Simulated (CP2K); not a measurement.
# IPEA1-xTB run of BNH3Br (SMILES NBBr)

What is the energy difference between two shapes of BNH3Br at IPEA1-xTB? 

The calculation is run with CP2K 2026.2.

4 further runs of the same task are left out: 2 that didn't finish, 2 set aside as unsound or not needed.

## Step 1: The molecule

The species is BNH3Br (6 atoms), meant as a singlet with charge 0. As SMILES, `NBBr`. Geometry: relaxed at PBE0-D4/def2-TZVP.

Bond lengths: N1–B2 1.380 Å, B2–Br3 1.931 Å, N1–H4 1.006 Å, N1–H5 1.006 Å, B2–H6 1.190 Å. Angles: N1–B2–Br3 119.6°, N1–B2–H6 122.0°, Br3–B2–H6 118.4°, B2–N1–H4 122.1°, B2–N1–H5 123.3°, H4–N1–H5 114.6°.

## Step 2: The energy at IPEA1-xTB

File mol.inp:

```
&GLOBAL
 PROJECT_NAME mol
 RUN_TYPE ENERGY
 PRINT_LEVEL MEDIUM
&END
&FORCE_EVAL
 METHOD Quickstep
 &DFT
  &QS
   METHOD XTB
   EPS_DEFAULT 1.0E-10
   &XTB
    GFN_TYPE TBLITE
    &TBLITE
     METHOD IPEA1
    &END
    CHECK_ATOMIC_CHARGES F
   &END
  &END
  &POISSON
   PERIODIC NONE
   POISSON_SOLVER ANALYTIC
  &END
  &SCF
   SCF_GUESS ATOMIC
   EPS_SCF 1.0E-07
   MAX_SCF 150
   ADDED_MOS 4
   &DIAGONALIZATION
    ALGORITHM STANDARD
   &END
   &MIXING
    METHOD DIRECT_P_MIXING
    ALPHA 0.4
   &END
   &SMEAR ON
    METHOD FERMI_DIRAC
    ELECTRONIC_TEMPERATURE [K] 300
   &END
  &END
  &PRINT
   &MOMENTS
    PERIODIC F
    REFERENCE COM
    MAX_MOMENT 1
   &END
   &MO ON
    ENERGIES T
    OCCUPATION_NUMBERS T
    NDIGITS 6
    &EACH
     QS_SCF 0
    &END
    ADD_LAST NUMERIC
   &END
   &HIRSHFELD OFF
   &END
  &END
 &END
 &SUBSYS
  &CELL
   ABC 11.4 12.8 12.7
   PERIODIC NONE
  &END
  &COORD
   SCALED T
   N    0.47596491   0.46039453   0.43706693
   B    0.51761404   0.47360547   0.53823228
   Br   0.50545614   0.60866797   0.60503543
   H    0.48065789   0.39133203   0.39952362
   H    0.43874561   0.51816797   0.39496457
   H    0.56125439   0.40395703   0.58631102
  &END
 &END
&END
```

Launch:

```console
$ OMP_NUM_THREADS=1 cp2k.psmp mol.inp > mol.out
```

The program printed:

```text
CP2K| version string:                                       CP2K version 2026.2
[...]
 GLOBAL| Method name                                                        CP2K
[...]
 GLOBAL| Run type                                                         ENERGY
[...]
                             - Atoms:                                          6
[...]
                             - Spherical basis functions:                     25
[...]
 Number of electrons:                                                         18
[...]
  *** SCF run converged in    16 steps ***
[...]
  Fermi energy:                                                -0.27893026004894
[...]
 TB_DIPOLE| Moment [Debye]         -0.62530568      -0.72146684      -2.03477136
 TB_DIPOLE| Derivative [a.u.]       0.00000000       0.00000000       0.00000000
[...]
 ENERGY| Total FORCE_EVAL ( QS ) energy [hartree]            -11.051964832046377
[...]
```

Run time: 0.42 s. Hardware: 1 thread of Arm Neoverse N1, shared host; peak memory 0.14 GiB.

## Step 3: The distorted shape at the same level

File mol.inp:

```
&GLOBAL
  PROJECT_NAME mol
  RUN_TYPE ENERGY
  PRINT_LEVEL MEDIUM
&END

&FORCE_EVAL
  METHOD Quickstep
  &DFT
    &QS
      METHOD XTB
      EPS_DEFAULT 1.0E-10
      &XTB
        GFN_TYPE TBLITE
        &TBLITE
          METHOD IPEA1
        &END
        CHECK_ATOMIC_CHARGES F
      &END
    &END
    &POISSON
      PERIODIC NONE
      POISSON_SOLVER ANALYTIC
    &END
    &SCF
      SCF_GUESS ATOMIC
      EPS_SCF 1.0E-07
      MAX_SCF 150
      ADDED_MOS 4
      &DIAGONALIZATION
        ALGORITHM STANDARD
      &END
      &MIXING
        METHOD DIRECT_P_MIXING
        ALPHA 0.4
      &END
      &SMEAR ON
        METHOD FERMI_DIRAC
        ELECTRONIC_TEMPERATURE [K] 300
      &END
    &END
    &PRINT
      &MOMENTS
        PERIODIC F
        REFERENCE COM
        MAX_MOMENT 1
      &END
      &MO ON
        ENERGIES T
        OCCUPATION_NUMBERS T
        NDIGITS 6
        &EACH
          QS_SCF 0
        &END
        ADD_LAST NUMERIC
      &END
      &HIRSHFELD OFF
      &END
    &END
  &END
  &SUBSYS
    &CELL
      ABC 11.6 12.8 12.6
      PERIODIC NONE
    &END
    &COORD
      SCALED T
      N    0.46986703   0.45456402   0.43449313
      B    0.52097022   0.47016879   0.55055647
      Br   0.50111703   0.60754387   0.60157147
      H    0.46882599   0.39700465   0.40652290
      H    0.43014875   0.51109871   0.39842853
      H    0.56985125   0.39245613   0.58765615
    &END
  &END
&END
```

Launch:

```console
$ OMP_NUM_THREADS=1 cp2k.psmp -i mol.inp -o mol.out
```

The program printed:

```text
CP2K| version string:                                       CP2K version 2026.2
[...]
 GLOBAL| Method name                                                        CP2K
[...]
 GLOBAL| Run type                                                         ENERGY
[...]
                             - Atoms:                                          6
[...]
                             - Spherical basis functions:                     25
[...]
 Number of electrons:                                                         18
[...]
  *** SCF run converged in    17 steps ***
[...]
  Fermi energy:                                                -0.28187809438875
[...]
 TB_DIPOLE| Moment [Debye]         -0.49339187      -0.27810908      -1.05213718
 TB_DIPOLE| Derivative [a.u.]       0.00000000       0.00000000       0.00000000
[...]
 ENERGY| Total FORCE_EVAL ( QS ) energy [hartree]            -10.952804394393835
[...]
```

It took 0.42 s on 1 thread of Arm Neoverse N1, shared host; peak memory 0.14 GiB.

## Step 4: Results

Level: IPEA1-xTB.

| quantity | value |
| --- | --- |
| first shape: total energy | -11.05196 Eh |
| first shape: dipole moment (from atomic charges alone) | 2.25 D |
| first shape: HOMO energy | -11.84 eV |
| first shape: LUMO energy | -6.69 eV |
| first shape: HOMO–LUMO gap | 5.15 eV |
| distorted shape: total energy | -10.95280 Eh |
| distorted shape: dipole moment (from atomic charges alone) | 1.19 D |
| distorted shape: HOMO energy | -11.97 eV |
| distorted shape: LUMO energy | -6.77 eV |
| distorted shape: HOMO–LUMO gap | 5.20 eV |
| energy change with the atoms displaced | 2.698 eV |

In words: With the atoms displaced the energy rises by 2.70 eV (62 kcal/mol). The first shape isn't relaxed at this level, so the change isn't measured from a minimum. The dipole (first shape) comes from point charges on the atoms alone, without atomic dipoles, so it is partial. The dipole (distorted shape) comes from point charges on the atoms alone, without atomic dipoles, so it is partial.
